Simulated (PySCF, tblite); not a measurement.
# C₇H₆F₃+: diradical character, part 2 of 2

tblite 0.8.0 and PySCF 2.14.0. Atoms count from 0.

### Step 9. Diradical character (C7H6F3+ (triplet)): CASSCF and SC-NEVPT2/def2-SVP, X2C (2,2), geometry of multiplicity 1

The job: settings as JSON, then the geometry in Å.

```
{"job": {"kind": "cas", "basis": "def2-SVP", "active": "natural", "max": 6, "x2c": true}, "charge": 1, "high_spin_multiplicity": 3}
F     -1.889579     2.252504    -0.612040
C     -1.343958     1.153166    -0.222056
C     -2.092168     0.188128     0.421565
C     -1.436766    -0.977033     0.817205
C     -0.053754    -1.213715     0.590735
C      0.692535    -0.266783    -0.043512
C      2.168643    -0.426960    -0.329355
F      2.340576    -0.327860    -1.657307
F      2.811751     0.592029     0.262452
C      0.083358     0.995895    -0.496460
H     -3.156380     0.346862     0.606670
H     -2.019661    -1.749549     1.329709
H      0.391857    -2.151541     0.929976
H      2.576917    -1.385407     0.030787
H      0.641779     1.856805    -0.065639
H      0.269554     1.131448    -1.585350
```

Level: CASSCF and SC-NEVPT2/def2-SVP spin states, scalar X2C, gas phase.

Log:

```text
start orbitals: natural orbitals of the high-spin HF determinant (not converged)
active space: 2 electrons in 2 orbitals, 36 closed; orbitals optimised for multiplicities 3 1
macro   0  E = -566.4506556153  dE =  0.000e+00  |g| = 1.659e-01
macro   1  E = -566.4553841279  dE = -4.729e-03  |g| = 7.259e-02
macro   2  E = -566.4572336738  dE = -1.850e-03  |g| = 3.424e-02
macro   3  E = -566.4576976750  dE = -4.640e-04  |g| = 1.690e-02
macro   4  E = -566.4578420607  dE = -1.444e-04  |g| = 8.507e-03
macro   5  E = -566.4578655472  dE = -2.349e-05  |g| = 5.222e-03
macro   6  E = -566.4578793329  dE = -1.379e-05  |g| = 3.094e-03
macro   7  E = -566.4578895489  dE = -1.022e-05  |g| = 3.093e-03
macro   8  E = -566.4579030034  dE = -1.345e-05  |g| = 4.148e-03
macro   9  E = -566.4579188890  dE = -1.589e-05  |g| = 4.872e-03
macro  10  E = -566.4579357640  dE = -1.688e-05  |g| = 4.547e-03
macro  11  E = -566.4579493727  dE = -1.361e-05  |g| = 3.444e-03
macro  12  E = -566.4579565485  dE = -7.176e-06  |g| = 2.177e-03
macro  13  E = -566.4579587434  dE = -2.195e-06  |g| = 1.313e-03
macro  14  E = -566.4579594707  dE = -7.273e-07  |g| = 7.362e-04
macro  15  E = -566.4579595975  dE = -1.268e-07  |g| = 4.101e-04
macro  16  E = -566.4579596497  dE = -5.217e-08  |g| = 1.571e-04
CASSCF converged, mean energy = -566.4579596497
2S+1 = 3  root 0  E(CAS) = -566.41211290  E(NEVPT2) = -567.83268622  occupations 1.000 1.000
2S+1 = 1  root 0  E(CAS) = -566.50380640  E(NEVPT2) = -567.93655210  occupations 1.921 0.079
2S+1 = 1  root 1  E(CAS) = -566.26877290  E(NEVPT2) = -567.82755649  occupations 1.010 0.990
2S+1 = 1  root 2  E(CAS) = -566.13520962  E(NEVPT2) = -567.76396588  occupations 1.921 0.079
D(spin-spin) = 0.0794 cm-1, E/D = 0.260
D(spin-orbit) = 0.0000 cm-1, D(total) = 0.0794 cm-1, E/D = 0.260
```

Wall time 72 s (1 thread of Intel Xeon at 2.70GHz, shared host); peak memory 0.61 GiB.

Key values:

```tsv
quantity	value
low less high spin (NEVPT2)	-65.2 kcal/mol
diradical index y0	0.08
zero-field D	0.079 cm⁻¹
```

### Step 10. Diradical character (C7H6F3+ (triplet)): CASSCF and SC-NEVPT2/def2-SVP (4,4), geometry of multiplicity 3

The job: settings as JSON, then the geometry in Å.

```
{"job": {"kind": "cas", "basis": "def2-SVP", "active": "natural", "max": 6}, "charge": 1, "high_spin_multiplicity": 3}
F     -1.952009     2.222217    -0.546844
C     -1.332369     1.144542    -0.204119
C     -2.063239     0.136459     0.452340
C     -1.439643    -1.065590     0.858780
C     -0.085921    -1.222913     0.593097
C      0.691339    -0.223618    -0.072782
C      2.159133    -0.412306    -0.346383
F      2.345425    -0.306085    -1.672733
F      2.819120     0.589767     0.258437
C      0.106715     1.071097    -0.536853
H     -3.127112     0.319540     0.635323
H     -2.012896    -1.840731     1.367528
H      0.418016    -2.144976     0.901912
H      2.554703    -1.379861     0.006009
H      0.647984     1.929776    -0.086674
H      0.255458     1.200670    -1.629658
```

Method: CASSCF and SC-NEVPT2/def2-SVP spin states, gas phase.

Log:

```text
start orbitals: natural orbitals of the high-spin HF determinant (converged)
active space: 4 electrons in 4 orbitals, 35 closed; orbitals optimised for multiplicities 3 1
macro   0  E = -566.1376010896  dE =  0.000e+00  |g| = 1.969e-01
macro   1  E = -566.1448092436  dE = -7.208e-03  |g| = 6.482e-02
macro   2  E = -566.1460477844  dE = -1.239e-03  |g| = 3.909e-02
macro   3  E = -566.1464220831  dE = -3.743e-04  |g| = 1.496e-02
macro   4  E = -566.1465732697  dE = -1.512e-04  |g| = 8.710e-03
macro   5  E = -566.1466928513  dE = -1.196e-04  |g| = 9.998e-03
macro   6  E = -566.1467461197  dE = -5.327e-05  |g| = 7.269e-03
macro   7  E = -566.1467625361  dE = -1.642e-05  |g| = 3.164e-03
macro   8  E = -566.1467650825  dE = -2.546e-06  |g| = 1.727e-03
macro   9  E = -566.1467653971  dE = -3.146e-07  |g| = 6.584e-04
macro  10  E = -566.1467654328  dE = -3.569e-08  |g| = 1.068e-04
CASSCF converged, mean energy = -566.1467654328
2S+1 = 3  root 0  E(CAS) = -566.11059336  E(NEVPT2) = -567.49863819  occupations 1.917 1.024 0.976 0.082
2S+1 = 3  root 1  E(CAS) = -566.02236572  E(NEVPT2) = -567.41598077  occupations 1.697 1.226 0.772 0.306
2S+1 = 1  root 0  E(CAS) = -566.18293750  E(NEVPT2) = -567.58175448  occupations 1.939 1.863 0.142 0.055
2S+1 = 1  root 1  E(CAS) = -566.00115970  E(NEVPT2) = -567.43637257  occupations 1.903 1.684 0.327 0.086
2S+1 = 1  root 2  E(CAS) = -565.99542296  E(NEVPT2) = -567.42511056  occupations 1.809 1.308 0.726 0.158
D(spin-spin) = 0.0901 cm-1, E/D = 0.158
D(spin-orbit) = -0.0000 cm-1, D(total) = 0.0901 cm-1, E/D = 0.158
```

It took 33 s on 1 thread of Intel Xeon at 2.70GHz, shared host; peak memory 0.56 GiB.

Key values:

```tsv
quantity	value
low less high spin (NEVPT2)	-52.2 kcal/mol
diradical index y0	0.14
zero-field D	0.090 cm⁻¹
```

### Step 11. Diradical character (C₇H₆F₃+ (triplet)): CASSCF and SC-NEVPT2/def2-SVP (2,2), geometry of multiplicity 3

Settings changed since step 10:

```diff
@@ -1,2 +1,2 @@
-{"job": {"kind": "cas", "basis": "def2-SVP", "active": "natural", "max": 6}, "charge": 1, "high_spin_multiplicity": 3}
+{"job": {"kind": "cas", "basis": "def2-SVP", "active": "magnetic"}, "charge": 1, "high_spin_multiplicity": 3}
 F     -1.952009     2.222217    -0.546844
```

With the program's defaults for keys left out, this is: CASSCF and SC-NEVPT2/def2-SVP spin states, gas phase.

Log:

```text
start orbitals: natural orbitals of the high-spin HF determinant (converged)
active space: 2 electrons in 2 orbitals, 36 closed; orbitals optimised for multiplicities 3 1
macro   0  E = -566.1094834991  dE =  0.000e+00  |g| = 1.556e-01
macro   1  E = -566.1150828245  dE = -5.599e-03  |g| = 6.783e-02
macro   2  E = -566.1173064907  dE = -2.224e-03  |g| = 3.677e-02
macro   3  E = -566.1179573669  dE = -6.509e-04  |g| = 2.233e-02
macro   4  E = -566.1183396661  dE = -3.823e-04  |g| = 1.669e-02
macro   5  E = -566.1185163522  dE = -1.767e-04  |g| = 1.480e-02
macro   6  E = -566.1187201507  dE = -2.038e-04  |g| = 1.230e-02
macro   7  E = -566.1188434094  dE = -1.233e-04  |g| = 1.057e-02
macro   8  E = -566.1188937566  dE = -5.035e-05  |g| = 6.309e-03
macro   9  E = -566.1189106805  dE = -1.692e-05  |g| = 3.461e-03
macro  10  E = -566.1189138109  dE = -3.130e-06  |g| = 1.972e-03
macro  11  E = -566.1189149876  dE = -1.177e-06  |g| = 8.166e-04
macro  12  E = -566.1189151945  dE = -2.069e-07  |g| = 4.632e-04
macro  13  E = -566.1189152398  dE = -4.535e-08  |g| = 1.724e-04
CASSCF converged, mean energy = -566.1189152398
2S+1 = 3  root 0  E(CAS) = -566.08389536  E(NEVPT2) = -567.50081352  occupations 1.000 1.000
2S+1 = 1  root 0  E(CAS) = -566.15393512  E(NEVPT2) = -567.58551669  occupations 1.878 0.122
2S+1 = 1  root 1  E(CAS) = -565.92903754  E(NEVPT2) = -567.49010852  occupations 1.334 0.666
2S+1 = 1  root 2  E(CAS) = -565.81715462  E(NEVPT2) = -567.42451941  occupations 1.907 0.093
D(spin-spin) = -0.0803 cm-1, E/D = 0.309
D(spin-orbit) = 0.0000 cm-1, D(total) = -0.0803 cm-1, E/D = 0.309
```

Wall time 16 s (1 thread of Intel Xeon at 2.70GHz, shared host); peak memory 0.46 GiB.

In short:

```tsv
quantity	value
low less high spin (NEVPT2)	-53.2 kcal/mol
diradical index y0	0.12
zero-field D	-0.080 cm⁻¹
```

### Step 12. Diradical character (C7H6F3+ (triplet)): B3LYP/def2-SVP, geometry of multiplicity 3

Settings changed since step 11:

```diff
@@ -1,2 +1,2 @@
-{"job": {"kind": "cas", "basis": "def2-SVP", "active": "magnetic"}, "charge": 1, "high_spin_multiplicity": 3}
+{"job": {"kind": "bs", "xc": "B3LYP", "basis": "def2-SVP", "rks": true, "grid": 1}, "charge": 1, "high_spin_multiplicity": 3}
 F     -1.952009     2.222217    -0.546844
```

Level: B3LYP/def2-SVP high-spin, broken-symmetry and restricted single points, gas phase.

Log:

```text
high-spin state, multiplicity 3
final grid: 66992 points
cycle   1  E = -569.0540825009  dE = -4.839e-02  |g| = 1.552e-01  |ddm| = 1.133e+00
cycle   2  E = -569.0452953800  dE =  8.787e-03  |g| = 2.234e-01  |ddm| = 3.857e-01
cycle   3  E = -569.0656840919  dE = -2.039e-02  |g| = 3.268e-02  |ddm| = 2.223e-01
cycle   4  E = -569.0661685863  dE = -4.845e-04  |g| = 1.015e-02  |ddm| = 3.837e-02
cycle   5  E = -569.0662831662  dE = -1.146e-04  |g| = 1.104e-02  |ddm| = 2.426e-02
cycle   6  E = -569.0663945764  dE = -1.114e-04  |g| = 2.979e-03  |ddm| = 2.288e-02
cycle   7  E = -569.0664107384  dE = -1.616e-05  |g| = 2.332e-03  |ddm| = 8.598e-03
cycle   8  E = -569.0664183414  dE = -7.603e-06  |g| = 8.163e-04  |ddm| = 6.777e-03
cycle   9  E = -569.0664200159  dE = -1.674e-06  |g| = 3.687e-04  |ddm| = 3.702e-03
cycle  10  E = -569.0664202587  dE = -2.428e-07  |g| = 2.273e-04  |ddm| = 1.453e-03
cycle  11  E = -569.0664203091  dE = -5.040e-08  |g| = 8.927e-05  |ddm| = 6.560e-04
cycle  12  E = -569.0664203157  dE = -6.607e-09  |g| = 3.344e-05  |ddm| = 2.185e-04
converged SCF energy = -569.0664203157

broken-symmetry state, M_S = 0, start: spins of the second site flipped
final grid: 66992 points
cycle   1  E = -569.1206388089  dE = -6.169e-02  |g| = 1.129e-01  |ddm| = 6.502e-01
cycle   2  E = -569.1226546502  dE = -2.016e-03  |g| = 1.387e-01  |ddm| = 3.253e-01
cycle   3  E = -569.1339775890  dE = -1.132e-02  |g| = 2.798e-02  |ddm| = 1.627e-01
cycle   4  E = -569.1355506617  dE = -1.573e-03  |g| = 1.957e-02  |ddm| = 7.521e-02
cycle   5  E = -569.1368848415  dE = -1.334e-03  |g| = 1.019e-02  |ddm| = 8.865e-02
cycle   6  E = -569.1375420767  dE = -6.572e-04  |g| = 7.529e-03  |ddm| = 8.137e-02
cycle   7  E = -569.1377196406  dE = -1.776e-04  |g| = 4.663e-03  |ddm| = 4.315e-02
cycle   8  E = -569.1377597842  dE = -4.014e-05  |g| = 2.107e-03  |ddm| = 2.007e-02
cycle   9  E = -569.1377661169  dE = -6.333e-06  |g| = 1.303e-03  |ddm| = 7.805e-03
cycle  10  E = -569.1377677323  dE = -1.615e-06  |g| = 4.359e-04  |ddm| = 3.383e-03
cycle  11  E = -569.1377679158  dE = -1.836e-07  |g| = 3.176e-04  |ddm| = 1.282e-03
cycle  12  E = -569.1377680372  dE = -1.214e-07  |g| = 1.266e-04  |ddm| = 8.517e-04
cycle  13  E = -569.1377680531  dE = -1.585e-08  |g| = 8.007e-05  |ddm| = 2.987e-04
cycle  14  E = -569.1377680604  dE = -7.351e-09  |g| = 3.941e-05  |ddm| = 2.823e-04
converged SCF energy = -569.1377680604

<S^2> high spin = 2.0053, broken symmetry = 0.0000
E(HS) - E(BS) = 15659.02 cm-1
J_noodleman = -15659.02 cm-1
J_unprojected = -7829.51 cm-1
J_yamaguchi = -7808.85 cm-1

restricted closed-shell singlet
final grid: 66992 points
cycle   1  E = -569.1222843804  dE =  5.839e-03  |g| = 2.451e-01  |ddm| = 4.841e-01
cycle   2  E = -569.1051895404  dE =  1.709e-02  |g| = 3.600e-01  |ddm| = 5.642e-01
cycle   3  E = -569.1375302871  dE = -3.234e-02  |g| = 2.829e-02  |ddm| = 3.382e-01
cycle   4  E = -569.1377401172  dE = -2.098e-04  |g| = 9.883e-03  |ddm| = 4.190e-02
cycle   5  E = -569.1377657823  dE = -2.567e-05  |g| = 2.961e-03  |ddm| = 1.248e-02
cycle   6  E = -569.1377677956  dE = -2.013e-06  |g| = 9.786e-04  |ddm| = 3.659e-03
cycle   7  E = -569.1377680217  dE = -2.261e-07  |g| = 3.857e-04  |ddm| = 1.235e-03
cycle   8  E = -569.1377680572  dE = -3.543e-08  |g| = 1.309e-04  |ddm| = 5.035e-04
cycle   9  E = -569.1377680617  dE = -4.476e-09  |g| = 3.871e-05  |ddm| = 1.672e-04
converged SCF energy = -569.1377680617
```

Run time: 53 s. Hardware: 1 thread of Intel Xeon at 2.70GHz, shared host; peak memory 0.67 GiB.

The broken-symmetry state collapsed to a closed shell, so its J has no meaning.

Key values:

```tsv
quantity	value
closed shell less high spin	-44.8 kcal/mol
```

### Step 13. Diradical character (C7H6F3+ (triplet)): B3LYP/ANO-RCC-VDZP, X2C, geometry of multiplicity 3

Settings changed since step 12:

```diff
@@ -1,2 +1,2 @@
-{"job": {"kind": "bs", "xc": "B3LYP", "basis": "def2-SVP", "rks": true, "grid": 1}, "charge": 1, "high_spin_multiplicity": 3}
+{"job": {"kind": "bs", "xc": "B3LYP", "basis": "ANO-RCC-VDZP", "rks": true, "grid": 1, "x2c": true}, "charge": 1, "high_spin_multiplicity": 3}
 F     -1.952009     2.222217    -0.546844
```

With the program's defaults for keys left out, this is: B3LYP/ANO-RCC-VDZP high-spin, broken-symmetry and restricted single points, scalar X2C, gas phase.

Log:

```text
high-spin state, multiplicity 3
final grid: 66992 points
cycle   1  E = -569.9431486708  dE =  1.983e+00  |g| = 5.972e-01  |ddm| = 4.109e+00
cycle   2  E = -569.6596643073  dE =  2.835e-01  |g| = 1.076e+00  |ddm| = 1.282e+00
cycle   3  E = -570.0796985978  dE = -4.200e-01  |g| = 7.695e-02  |ddm| = 8.232e-01
cycle   4  E = -570.0816726470  dE = -1.974e-03  |g| = 3.817e-02  |ddm| = 9.704e-02
cycle   5  E = -570.0823462507  dE = -6.736e-04  |g| = 1.225e-02  |ddm| = 4.511e-02
cycle   6  E = -570.0824084434  dE = -6.219e-05  |g| = 5.086e-03  |ddm| = 1.560e-02
cycle   7  E = -570.0824224841  dE = -1.404e-05  |g| = 1.653e-03  |ddm| = 7.358e-03
cycle   8  E = -570.0824238970  dE = -1.413e-06  |g| = 1.347e-03  |ddm| = 3.886e-03
cycle   9  E = -570.0824249653  dE = -1.068e-06  |g| = 4.038e-04  |ddm| = 2.027e-03
cycle  10  E = -570.0824250373  dE = -7.196e-08  |g| = 2.282e-04  |ddm| = 6.723e-04
cycle  11  E = -570.0824250667  dE = -2.938e-08  |g| = 6.890e-05  |ddm| = 3.892e-04
cycle  12  E = -570.0824250692  dE = -2.470e-09  |g| = 2.857e-05  |ddm| = 9.457e-05
converged SCF energy = -570.0824250692

broken-symmetry state, M_S = 0, start: spins of the second site flipped
final grid: 66992 points
cycle   1  E = -570.1355571744  dE = -6.059e-02  |g| = 1.127e-01  |ddm| = 9.088e-01
cycle   2  E = -570.1373747956  dE = -1.818e-03  |g| = 1.404e-01  |ddm| = 3.062e-01
cycle   3  E = -570.1487247711  dE = -1.135e-02  |g| = 2.700e-02  |ddm| = 1.718e-01
cycle   4  E = -570.1504251347  dE = -1.700e-03  |g| = 1.895e-02  |ddm| = 1.099e-01
cycle   5  E = -570.1516288688  dE = -1.204e-03  |g| = 1.055e-02  |ddm| = 1.091e-01
cycle   6  E = -570.1523286282  dE = -6.998e-04  |g| = 7.893e-03  |ddm| = 1.137e-01
cycle   7  E = -570.1525268566  dE = -1.982e-04  |g| = 4.672e-03  |ddm| = 6.235e-02
cycle   8  E = -570.1525716835  dE = -4.483e-05  |g| = 2.092e-03  |ddm| = 2.965e-02
cycle   9  E = -570.1525782820  dE = -6.598e-06  |g| = 1.408e-03  |ddm| = 1.109e-02
cycle  10  E = -570.1525801031  dE = -1.821e-06  |g| = 4.628e-04  |ddm| = 4.750e-03
cycle  11  E = -570.1525802815  dE = -1.784e-07  |g| = 3.313e-04  |ddm| = 1.464e-03
cycle  12  E = -570.1525804193  dE = -1.378e-07  |g| = 1.358e-04  |ddm| = 1.087e-03
cycle  13  E = -570.1525804358  dE = -1.657e-08  |g| = 9.090e-05  |ddm| = 3.781e-04
cycle  14  E = -570.1525804450  dE = -9.172e-09  |g| = 4.354e-05  |ddm| = 4.201e-04
converged SCF energy = -570.1525804450

<S^2> high spin = 2.0056, broken symmetry = 0.0000
E(HS) - E(BS) = 15397.33 cm-1
J_noodleman = -15397.33 cm-1
J_unprojected = -7698.66 cm-1
J_yamaguchi = -7677.12 cm-1

restricted closed-shell singlet
final grid: 66992 points
cycle   1  E = -570.1366125371  dE =  6.210e-03  |g| = 2.515e-01  |ddm| = 3.909e-01
cycle   2  E = -570.1182575818  dE =  1.835e-02  |g| = 3.729e-01  |ddm| = 5.529e-01
cycle   3  E = -570.1523651549  dE = -3.411e-02  |g| = 2.697e-02  |ddm| = 3.329e-01
cycle   4  E = -570.1525511016  dE = -1.859e-04  |g| = 1.014e-02  |ddm| = 4.573e-02
cycle   5  E = -570.1525780652  dE = -2.696e-05  |g| = 3.120e-03  |ddm| = 1.307e-02
cycle   6  E = -570.1525801649  dE = -2.100e-06  |g| = 1.034e-03  |ddm| = 3.513e-03
cycle   7  E = -570.1525803965  dE = -2.316e-07  |g| = 4.249e-04  |ddm| = 1.266e-03
cycle   8  E = -570.1525804413  dE = -4.478e-08  |g| = 1.436e-04  |ddm| = 5.445e-04
cycle   9  E = -570.1525804466  dE = -5.278e-09  |g| = 3.877e-05  |ddm| = 1.565e-04
converged SCF energy = -570.1525804466
```

Run time: 92 s. Hardware: 1 thread of Intel Xeon at 2.70GHz, shared host; peak memory 0.82 GiB.

The broken-symmetry state collapsed to a closed shell, so its J has no meaning.

From this job:

```tsv
quantity	value
closed shell less high spin	-44.0 kcal/mol
```

### Step 14. Diradical character (C₇H₆F₃+ (triplet)): CASSCF and SC-NEVPT2/def2-SVP, X2C (4,4), geometry of multiplicity 3

Settings changed since step 13:

```diff
@@ -1,2 +1,2 @@
-{"job": {"kind": "bs", "xc": "B3LYP", "basis": "ANO-RCC-VDZP", "rks": true, "grid": 1, "x2c": true}, "charge": 1, "high_spin_multiplicity": 3}
+{"job": {"kind": "cas", "basis": "def2-SVP", "active": "natural", "max": 6, "x2c": true}, "charge": 1, "high_spin_multiplicity": 3}
 F     -1.952009     2.222217    -0.546844
```

Level: CASSCF and SC-NEVPT2/def2-SVP spin states, scalar X2C, gas phase.

Log:

```text
start orbitals: natural orbitals of the high-spin HF determinant (converged)
active space: 4 electrons in 4 orbitals, 35 closed; orbitals optimised for multiplicities 3 1
macro   0  E = -566.4781674261  dE =  0.000e+00  |g| = 1.970e-01
macro   1  E = -566.4853744241  dE = -7.207e-03  |g| = 6.486e-02
macro   2  E = -566.4866136195  dE = -1.239e-03  |g| = 3.907e-02
macro   3  E = -566.4869875848  dE = -3.740e-04  |g| = 1.499e-02
macro   4  E = -566.4871399738  dE = -1.524e-04  |g| = 8.749e-03
macro   5  E = -566.4872601073  dE = -1.201e-04  |g| = 1.004e-02
macro   6  E = -566.4873136156  dE = -5.351e-05  |g| = 7.268e-03
macro   7  E = -566.4873299429  dE = -1.633e-05  |g| = 3.162e-03
macro   8  E = -566.4873324722  dE = -2.529e-06  |g| = 1.731e-03
macro   9  E = -566.4873327861  dE = -3.139e-07  |g| = 6.527e-04
macro  10  E = -566.4873328215  dE = -3.541e-08  |g| = 1.071e-04
CASSCF converged, mean energy = -566.4873328215
2S+1 = 3  root 0  E(CAS) = -566.45117638  E(NEVPT2) = -567.83974893  occupations 1.917 1.024 0.976 0.083
2S+1 = 3  root 1  E(CAS) = -566.36293889  E(NEVPT2) = -567.75706826  occupations 1.697 1.226 0.772 0.306
2S+1 = 1  root 0  E(CAS) = -566.52348926  E(NEVPT2) = -567.92283222  occupations 1.939 1.863 0.143 0.055
2S+1 = 1  root 1  E(CAS) = -566.34179389  E(NEVPT2) = -567.77773025  occupations 1.903 1.686 0.325 0.086
2S+1 = 1  root 2  E(CAS) = -566.33599126  E(NEVPT2) = -567.76601859  occupations 1.808 1.308 0.726 0.158
D(spin-spin) = 0.0901 cm-1, E/D = 0.158
D(spin-orbit) = -0.0000 cm-1, D(total) = 0.0901 cm-1, E/D = 0.158
```

Run time: 44 s. Hardware: 1 thread of Intel Xeon at 2.70GHz, shared host; peak memory 0.61 GiB.

From this job:

```tsv
quantity	value
low less high spin (NEVPT2)	-52.1 kcal/mol
diradical index y0	0.14
zero-field D	0.090 cm⁻¹
```

### Step 15. Spin gaps side by side

J for H = −2J S1·S2; the gap is low spin less high spin (projected; unprojected where the broken-symmetry state collapsed; or NEVPT2):

```tsv
step	level	geometry	J (cm⁻¹)	gap (kcal/mol)	time
5	CASSCF and SC-NEVPT2/def2-SVP (4,4)	geometry of multiplicity 1	–	-65.6	52 s
6	CASSCF and SC-NEVPT2/def2-SVP (2,2)	geometry of multiplicity 1	–	-65.2	17 s
7	B3LYP/def2-SVP	geometry of multiplicity 1	–	-56.5	52 s
8	B3LYP/ANO-RCC-VDZP, X2C	geometry of multiplicity 1	–	-55.8	94 s
9	CASSCF and SC-NEVPT2/def2-SVP, X2C (2,2)	geometry of multiplicity 1	–	-65.2	72 s
10	CASSCF and SC-NEVPT2/def2-SVP (4,4)	geometry of multiplicity 3	–	-52.2	33 s
11	CASSCF and SC-NEVPT2/def2-SVP (2,2)	geometry of multiplicity 3	–	-53.2	16 s
12	B3LYP/def2-SVP	geometry of multiplicity 3	–	-44.8	53 s
13	B3LYP/ANO-RCC-VDZP, X2C	geometry of multiplicity 3	–	-44.0	92 s
14	CASSCF and SC-NEVPT2/def2-SVP, X2C (4,4)	geometry of multiplicity 3	–	-52.1	44 s
```

CASSCF times leave out a start SCF that an earlier step had already made.

### Step 16. Summary of results

This closing draws on all 2 parts.

| quantity | value |
| --- | --- |
| low less high spin (NEVPT2) (step 5, CASSCF and SC-NEVPT2/def2-SVP (4,4), geometry of multiplicity 1) | -65.6 kcal/mol |
| diradical index y0 (step 5, CASSCF and SC-NEVPT2/def2-SVP (4,4), geometry of multiplicity 1) | 0.11 |
| zero-field D (step 5, CASSCF and SC-NEVPT2/def2-SVP (4,4), geometry of multiplicity 1) | 0.097 cm⁻¹ |

What this shows: In steps 5, 6, 9, 10, 11, 14 y0 is under 0.15: in the low-spin state the magnetic electrons pair up in one orbital, so J is a formal number and only the gap is given.
